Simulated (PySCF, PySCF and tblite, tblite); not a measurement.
# C₇H₁₁Cl: telling isomers apart by computed NMR, part 2 of 4

PySCF and tblite. Atoms count from 0. The steps go on from the part before.

### Step 7. Shieldings, isomer B, conformer 1: PBE0/pcSseg-1 in dimethylsulfoxide

Job settings and geometry (Å):

```
{"job": {"xc": "PBE0", "basis": "pcSseg-1", "solvent": "dimethylsulfoxide", "kind": "nmr", "pop": false}, "charge": 0, "multiplicity": 1}
Cl     3.423886    -0.723629     0.538375
C      1.722845    -0.277096     0.552281
C      1.116455     0.342800    -0.671232
C      0.104473     1.461983    -0.508552
C     -1.318565     0.921770    -0.371744
C     -1.380370    -0.153237     0.708023
C     -0.619121    -1.396937     0.253913
C      0.759454    -1.067267    -0.274968
H      1.427664     0.077506     1.529345
H      1.776400     0.445480    -1.523086
H      0.348917     2.051789     0.378853
H      0.160111     2.128345    -1.370410
H     -1.994196     1.742844    -0.126423
H     -1.640990     0.492182    -1.322440
H     -2.418295    -0.424113     0.909835
H     -0.954380     0.237095     1.634190
H     -0.536142    -2.110624     1.077612
H     -1.183299    -1.881293    -0.547266
H      1.195349    -1.858347    -0.873767
```

Standard output:

```text
coarse grid: 16048 points
cycle   1  E = -732.9258228505  dE =  1.143e+00  |g| = 3.771e-01  |ddm| = 3.924e+00
cycle   2  E = -732.9209340137  dE =  4.889e-03  |g| = 4.225e-01  |ddm| = 7.477e-01
cycle   3  E = -732.9654334742  dE = -4.450e-02  |g| = 4.664e-02  |ddm| = 4.129e-01
cycle   4  E = -732.9658860158  dE = -4.525e-04  |g| = 1.558e-02  |ddm| = 6.632e-02
cycle   5  E = -732.9659331810  dE = -4.717e-05  |g| = 3.979e-03  |ddm| = 1.926e-02
cycle   6  E = -732.9659363545  dE = -3.174e-06  |g| = 1.358e-03  |ddm| = 4.515e-03
final grid: 149296 points
cycle   7  E = -733.0156847513  dE = -7.694e-05  |g| = 9.984e-03  |ddm| = 4.728e-02
cycle   8  E = -733.0156727753  dE =  1.198e-05  |g| = 1.210e-02  |ddm| = 2.119e-02
cycle   9  E = -733.0157099879  dE = -3.721e-05  |g| = 9.647e-04  |ddm| = 1.227e-02
cycle  10  E = -733.0157101514  dE = -1.636e-07  |g| = 2.583e-04  |ddm| = 1.326e-03
cycle  11  E = -733.0157101658  dE = -1.432e-08  |g| = 8.121e-05  |ddm| = 2.971e-04
cycle  12  E = -733.0157101673  dE = -1.539e-09  |g| = 1.831e-05  |ddm| = 9.452e-05
cycle  13  E = -733.0157101674  dE = -7.867e-11  |g| = 3.249e-06  |ddm| = 2.223e-05
converged SCF energy = -733.0157101674

GIAO shielding tensors (ppm)
atom      isotropic    diamagn.    paramagn.     s11        s22        s33       span
  0 Cl     839.069    1145.928    -306.859    653.602    762.621   1100.983    447.381
  1 C      142.990     249.868    -106.878    107.761    123.237    197.974     90.213
  2 C      162.235     248.853     -86.618    122.107    161.566    203.031     80.924
  3 C      160.311     244.179     -83.868    150.348    161.386    169.197     18.849
  4 C      161.888     246.193     -84.305    155.458    161.117    169.088     13.630
  5 C      163.456     247.610     -84.153    157.945    163.443    168.980     11.035
  6 C      162.078     243.194     -81.116    156.318    163.789    166.126      9.808
  7 C      161.246     248.566     -87.320    122.472    161.433    199.834     77.362
  8 H       29.007      29.953      -0.947     20.597     30.471     35.952     15.354
  9 H       30.309      31.227      -0.918     23.117     29.256     38.554     15.437
 10 H       30.263      29.350       0.913     24.734     29.628     36.428     11.694
 11 H       29.431      29.163       0.268     24.136     27.802     36.353     12.217
 12 H       30.308      29.140       1.168     25.173     27.683     38.068     12.895
 13 H       30.755      30.311       0.444     26.881     28.158     37.225     10.344
 14 H       30.168      29.221       0.947     24.785     27.588     38.131     13.346
 15 H       30.978      30.621       0.357     27.203     29.384     36.349      9.146
 16 H       29.609      28.680       0.929     24.639     27.892     36.294     11.656
 17 H       29.948      29.582       0.366     25.000     27.633     37.212     12.212
 18 H       30.458      31.068      -0.610     23.430     29.226     38.719     15.289
```

It took 33 s on 1 thread of Arm Neoverse V2, shared host.

In short: HOMO -7.45 eV, LUMO 0.86 eV; dipole 3.05 D.

### Step 8. The ensemble, isomer B: properties at PBE0/pcSseg-1 in dimethylsulfoxide

Job settings and geometry (Å):

```
{"job": {"study": "conf", "smiles": "Cl[C@@H]1[C@H]2CCCC[C@@H]12", "search": {"seed": 7133, "n_embed": 60, "ff_keep": 14, "window": 2.5, "nmax": 3, "temps": [250, 298.15, 350], "t_ref": 298.15, "order": 0.001}, "level": {"nmr": {"xc": "PBE0", "basis": "pcSseg-1", "solvent": "dimethylsulfoxide"}}, "kind": "conf"}, "charge": 0, "multiplicity": 1}
Cl     3.423886    -0.723629     0.538375
C      1.722845    -0.277096     0.552281
C      1.116455     0.342800    -0.671232
C      0.104473     1.461983    -0.508552
C     -1.318565     0.921770    -0.371744
C     -1.380370    -0.153237     0.708023
C     -0.619121    -1.396937     0.253913
C      0.759454    -1.067267    -0.274968
H      1.427664     0.077506     1.529345
H      1.776400     0.445480    -1.523086
H      0.348917     2.051789     0.378853
H      0.160111     2.128345    -1.370410
H     -1.994196     1.742844    -0.126423
H     -1.640990     0.492182    -1.322440
H     -2.418295    -0.424113     0.909835
H     -0.954380     0.237095     1.634190
H     -0.536142    -2.110624     1.077612
H     -1.183299    -1.881293    -0.547266
H      1.195349    -1.858347    -0.873767
```

Standard output:

```text
conformer  sym    E(xTB)   E(DFT)   G(298.15 K)  weight  dipole/D
    1     C1      0.000    0.000    0.000   1.0000    3.053

mean shielding (ppm) by class
class atoms           250 K   298.15 K      350 K
  0 Cl 0            839.069    839.069    839.069
  1 C  1             142.99     142.99     142.99
  2 C  2,7          161.741    161.741    161.741
  3 C  3,6          161.194    161.194    161.194
  4 C  4,5          162.672    162.672    162.672
  5 H  8             29.007     29.007     29.007
  6 H  9,18          30.384     30.384     30.384
  7 H  10,16         29.936     29.936     29.936
  8 H  11,17          29.69      29.69      29.69
  9 H  12,15         30.643     30.643     30.643
 10 H  13,14         30.461     30.461     30.461
```

The search (ETKDG and KDG, MMFF94s, GFN2-xTB) embedded 60 structures, kept 3 distinct ones after the force field and 3 after xTB; 1 was carried on (window 2.5 kcal/mol at the search's own energies). Energies: PBE0/pcSseg-1 in dimethylsulfoxide with D3(BJ).

The conformers at 298 K:

| no. | group | mirror pair | ΔE xTB | ΔE DFT | ΔG | weight (%) | μ (D) | A, B, C (GHz) |
| --- | --- | --- | --- | --- | --- | --- | --- | --- |
| 1 | C1 | yes | 0.00 | 0.00 | 0.00 | 100.0 | 3.05 | 3.73, 1.06, 0.91 |

Energies in kcal/mol. ΔG holds xTB vibrations and rotation, symmetry numbers and mirror pairs.

Shifts against references run at the same level (1H TMS 31.69, 13C TMS 187.9 ppm of shielding), by class of atoms, at 298 K:

| atoms | environment | average |
| --- | --- | --- |
| C1 | three-membered-ring carbon bearing a halogen | 44.9 |
| C3, C6 | sp3 CH2 in a ring | 26.7 |
| C2, C7 | three-membered-ring carbon | 26.1 |
| C4, C5 | sp3 CH2 in a ring | 25.2 |
| H8 | hydrogen on a three-membered-ring carbon bearing a halogen | 2.68 |
| H11, H17 | hydrogen on an sp3 CH2 in a ring | 2.00 |
| H10, H16 | hydrogen on an sp3 CH2 in a ring | 1.75 |
| H9, H18 | hydrogen on a three-membered-ring carbon | 1.31 |
| H13, H14 | hydrogen on an sp3 CH2 in a ring | 1.23 |
| H12, H15 | hydrogen on an sp3 CH2 in a ring | 1.05 |
| Cl0 | chlorine bonded to C | 839 (σ) |

Effective distances for nuclear Overhauser effects, ⟨r⁻⁶⟩^(−1/6) over all pairs of two classes (Å): H12···H13 1.95; H10···H11 1.98; H11···H13 2.57; H10···H12 2.59; H9···H11 2.64; H8···H12 2.67; H8···H10 2.69; H11···H12 2.96.

### Step 9. GFN2-xTB relaxation, isomer C, conformer 1

Job settings and geometry (Å):

```
{"job": {"xc": "GFN2-xTB", "basis": "xTB", "kind": "relax"}, "charge": 0, "multiplicity": 1}
Cl     1.897300    -1.617500    -1.290000
C      0.281900    -0.800200    -1.408600
C      0.492800     0.738500    -1.354400
C      0.757000     1.337500     0.050300
C      0.372800     0.319500     1.091800
C     -0.723600     0.117600     2.081800
C     -0.979100    -0.229000     0.650400
C     -0.665500    -1.343500    -0.282800
H     -0.100700    -1.095100    -2.378900
H     -0.444900     1.200600    -1.729900
H      1.268400     1.058900    -2.052800
H      1.821500     1.555500     0.157700
H      0.207500     2.272600     0.201500
H      1.221600    -0.347600     1.257800
H     -0.627400    -0.688200     2.795700
H     -1.196400     1.002500     2.509300
H     -1.725500     0.424500     0.205000
H     -1.607900    -1.683500    -0.755700
H     -0.259600    -2.213900     0.244400
```

Standard output:

```text
step      E/eV     max force
  0    -682.70452    1.613
  1    -682.79184    0.684
  2    -682.85128    0.598
  3    -682.93676    0.768
  4    -682.97958    0.619
  5    -683.00006    0.245
  6    -683.01192    0.281
  7    -683.02075    0.239
  8    -683.02568    0.171
  9    -683.02742    0.068
 10    -683.02832    0.087
 11    -683.02931    0.080
 12    -683.03016    0.086
 13    -683.03078    0.061
 14    -683.03116    0.046
 15    -683.03144    0.037
 16    -683.03144    0.037
 17    -683.03156    0.029
 18    -683.03176    0.030
 19    -683.03191    0.038
 20    -683.03212    0.038
 21    -683.03231    0.037
 22    -683.03254    0.034
 23    -683.03282    0.044
 24    -683.03318    0.055
 25    -683.03354    0.045
 26    -683.03387    0.042
 27    -683.03415    0.041
 28    -683.03440    0.041
 29    -683.03464    0.035
 30    -683.03483    0.027
 31    -683.03497    0.027
 32    -683.03509    0.029
 33    -683.03520    0.028
 34    -683.03530    0.023
 35    -683.03538    0.020
 36    -683.03545    0.019
 37    -683.03551    0.019
 38    -683.03556    0.020
 39    -683.03560    0.021
 40    -683.03564    0.017
 41    -683.03567    0.014
 42    -683.03570    0.013
 43    -683.03572    0.009
 44    -683.03574    0.008
 45    -683.03575    0.007
 46    -683.03575    0.005
 47    -683.03576    0.004
 48    -683.03576    0.004
 49    -683.03576    0.005
 50    -683.03577    0.005
 51    -683.03577    0.006
 52    -683.03578    0.005
 53    -683.03578    0.004
 54    -683.03579    0.003
```

Gain 0.331 eV; displacement 0.09 Å root mean square.

### Step 10. Shieldings, isomer C, conformer 1: PBE0/pcSseg-1 in dimethylsulfoxide

Job settings and geometry (Å):

```
{"job": {"xc": "PBE0", "basis": "pcSseg-1", "solvent": "dimethylsulfoxide", "kind": "nmr", "pop": false}, "charge": 0, "multiplicity": 1}
Cl     1.877925    -1.576583    -1.131989
C      0.271222    -0.793897    -1.340375
C      0.464644     0.742043    -1.322677
C      0.773943     1.393135     0.066743
C      0.374220     0.335078     1.053458
C     -0.686569     0.102518     2.083569
C     -0.974062    -0.234017     0.650776
C     -0.737631    -1.375174    -0.295253
H     -0.033437    -1.079090    -2.350446
H     -0.458587     1.170746    -1.718662
H      1.260540     0.980777    -2.029170
H      1.833969     1.634310     0.147208
H      0.200302     2.314081     0.173261
H      1.144615    -0.426743     1.120117
H     -0.467258    -0.670266     2.805500
H     -1.267258     0.920796     2.483875
H     -1.634990     0.504560     0.205326
H     -1.650378    -1.689281    -0.805172
H     -0.301013    -2.243742     0.196449
```

Standard output:

```text
coarse grid: 16048 points
cycle   1  E = -732.8802737446  dE =  1.141e+00  |g| = 3.795e-01  |ddm| = 3.967e+00
cycle   2  E = -732.8767613274  dE =  3.512e-03  |g| = 4.218e-01  |ddm| = 7.814e-01
cycle   3  E = -732.9205688160  dE = -4.381e-02  |g| = 4.111e-02  |ddm| = 4.051e-01
cycle   4  E = -732.9208945056  dE = -3.257e-04  |g| = 1.783e-02  |ddm| = 5.330e-02
cycle   5  E = -732.9209630975  dE = -6.859e-05  |g| = 3.993e-03  |ddm| = 1.806e-02
cycle   6  E = -732.9209665868  dE = -3.489e-06  |g| = 1.079e-03  |ddm| = 4.391e-03
final grid: 149296 points
cycle   7  E = -732.9703577038  dE = -6.396e-05  |g| = 9.236e-03  |ddm| = 4.476e-02
cycle   8  E = -732.9703486410  dE =  9.063e-06  |g| = 1.101e-02  |ddm| = 1.912e-02
cycle   9  E = -732.9703792323  dE = -3.059e-05  |g| = 1.181e-03  |ddm| = 1.073e-02
cycle  10  E = -732.9703794951  dE = -2.628e-07  |g| = 3.177e-04  |ddm| = 1.283e-03
cycle  11  E = -732.9703795185  dE = -2.342e-08  |g| = 6.774e-05  |ddm| = 3.005e-04
cycle  12  E = -732.9703795195  dE = -9.973e-10  |g| = 2.161e-05  |ddm| = 8.263e-05
converged SCF energy = -732.9703795195

GIAO shielding tensors (ppm)
atom      isotropic    diamagn.    paramagn.     s11        s22        s33       span
  0 Cl     748.480    1147.999    -399.519    450.934    755.037   1039.468    588.534
  1 C      120.610     247.204    -126.594     91.965    119.883    149.983     58.018
  2 C      150.461     247.067     -96.606    135.414    152.165    163.803     28.389
  3 C      161.797     244.359     -82.562    150.561    162.171    172.659     22.098
  4 C      175.689     255.266     -79.577    139.738    160.603    226.724     86.986
  5 C      160.680     253.616     -92.935    147.043    165.234    169.765     22.722
  6 C      172.762     255.614     -82.853    130.322    161.045    226.919     96.597
  7 C      144.115     244.525    -100.410    122.974    147.706    161.664     38.689
  8 H       27.145      30.212      -3.066     22.565     26.032     32.839     10.274
  9 H       29.599      30.652      -1.053     24.665     27.319     36.814     12.149
 10 H       29.716      29.855      -0.139     25.018     28.035     36.095     11.077
 11 H       29.236      28.698       0.538     24.503     26.468     36.736     12.233
 12 H       30.064      29.467       0.597     25.006     27.724     37.463     12.457
 13 H       31.051      33.085      -2.035     24.230     29.665     39.256     15.026
 14 H       30.140      30.157      -0.016     24.472     26.898     39.051     14.579
 15 H       30.165      30.172      -0.008     24.682     26.635     39.178     14.496
 16 H       31.983      33.863      -1.880     25.885     29.752     40.313     14.428
 17 H       28.565      28.951      -0.386     23.009     26.864     35.823     12.814
 18 H       29.900      29.860       0.040     24.670     30.050     34.980     10.310
```

Run time: 33 s. Hardware: 1 thread of Arm Neoverse V2, shared host.

In short: HOMO -6.79 eV, LUMO 0.93 eV; dipole 2.87 D.

### Step 11. Boltzmann average, isomer C: properties at PBE0/pcSseg-1 in dimethylsulfoxide

Job settings and geometry (Å):

```
{"job": {"study": "conf", "smiles": "Cl[C@@H]1CC[C@H]2C[C@@H]2C1", "search": {"seed": 7133, "n_embed": 60, "ff_keep": 14, "window": 2.5, "nmax": 3, "temps": [250, 298.15, 350], "t_ref": 298.15, "order": 0.001}, "level": {"nmr": {"xc": "PBE0", "basis": "pcSseg-1", "solvent": "dimethylsulfoxide"}}, "kind": "conf"}, "charge": 0, "multiplicity": 1}
Cl     1.877925    -1.576583    -1.131989
C      0.271222    -0.793897    -1.340375
C      0.464644     0.742043    -1.322677
C      0.773943     1.393135     0.066743
C      0.374220     0.335078     1.053458
C     -0.686569     0.102518     2.083569
C     -0.974062    -0.234017     0.650776
C     -0.737631    -1.375174    -0.295253
H     -0.033437    -1.079090    -2.350446
H     -0.458587     1.170746    -1.718662
H      1.260540     0.980777    -2.029170
H      1.833969     1.634310     0.147208
H      0.200302     2.314081     0.173261
H      1.144615    -0.426743     1.120117
H     -0.467258    -0.670266     2.805500
H     -1.267258     0.920796     2.483875
H     -1.634990     0.504560     0.205326
H     -1.650378    -1.689281    -0.805172
H     -0.301013    -2.243742     0.196449
```

Standard output:

```text
conformer  sym    E(xTB)   E(DFT)   G(298.15 K)  weight  dipole/D
    1     C1      0.000    0.000    0.000   1.0000    2.869

mean shielding (ppm) by class
class atoms           250 K   298.15 K      350 K
  0 Cl 0             748.48     748.48     748.48
  1 C  1             120.61     120.61     120.61
  2 C  2            150.461    150.461    150.461
  3 C  3            161.797    161.797    161.797
  4 C  4            175.689    175.689    175.689
  5 C  5             160.68     160.68     160.68
  6 C  6            172.762    172.762    172.762
  7 C  7            144.115    144.115    144.115
  8 H  8             27.145     27.145     27.145
  9 H  9             29.599     29.599     29.599
 10 H  10            29.716     29.716     29.716
 11 H  11            29.236     29.236     29.236
 12 H  12            30.064     30.064     30.064
 13 H  13             31.05      31.05      31.05
 14 H  14             30.14      30.14      30.14
 15 H  15            30.165     30.165     30.165
 16 H  16            31.983     31.983     31.983
 17 H  17            28.565     28.565     28.565
 18 H  18              29.9       29.9       29.9
```

The search (ETKDG and KDG, MMFF94s, GFN2-xTB) embedded 59 structures, kept 1 distinct ones after the force field and 1 after xTB; 1 was carried on (window 2.5 kcal/mol at the search's own energies). Energies: PBE0/pcSseg-1 in dimethylsulfoxide with D3(BJ).

The conformers at 298 K:

| no. | group | mirror pair | ΔE xTB | ΔE DFT | ΔG | weight (%) | μ (D) | A, B, C (GHz) |
| --- | --- | --- | --- | --- | --- | --- | --- | --- |
| 1 | C1 | no | 0.00 | 0.00 | 0.00 | 100.0 | 2.87 | 2.82, 1.37, 1.23 |

Energies in kcal/mol. ΔG holds xTB vibrations and rotation, symmetry numbers and mirror pairs.

Shifts against references run at the same level (1H TMS 31.69, 13C TMS 187.9 ppm of shielding), by class of atoms, at 298 K:

| atoms | environment | average |
| --- | --- | --- |
| C1 | sp3 CH bonded to Cl | 67.3 |
| C7 | sp3 CH2 in a ring | 43.8 |
| C2 | sp3 CH2 in a ring | 37.4 |
| C5 | three-membered-ring carbon | 27.2 |
| C3 | sp3 CH2 in a ring | 26.1 |
| C6 | three-membered-ring carbon | 15.1 |
| C4 | three-membered-ring carbon | 12.2 |
| H8 | hydrogen on an sp3 CH bonded to Cl | 4.55 |
| H17 | hydrogen on an sp3 CH2 in a ring | 3.12 |
| H11 | hydrogen on an sp3 CH2 in a ring | 2.45 |
| H9 | hydrogen on an sp3 CH2 in a ring | 2.09 |
| H10 | hydrogen on an sp3 CH2 in a ring | 1.97 |
| H18 | hydrogen on an sp3 CH2 in a ring | 1.79 |
| H12 | hydrogen on an sp3 CH2 in a ring | 1.63 |
| H14 | hydrogen on a three-membered-ring carbon | 1.55 |
| H15 | hydrogen on a three-membered-ring carbon | 1.53 |
| H13 | hydrogen on a three-membered-ring carbon | 0.64 |
| H16 | hydrogen on a three-membered-ring carbon | -0.29 |
| Cl0 | chlorine bonded to C | 748 (σ) |

Effective distances for nuclear Overhauser effects, ⟨r⁻⁶⟩^(−1/6) over all pairs of two classes (Å): H9···H10 1.76; H11···H12 1.77; H17···H18 1.77; H14···H15 1.81; H9···H12 2.31; H8···H17 2.32; H10···H11 2.34; H13···H14 2.34.

(Part 2 of 4 ends here.)
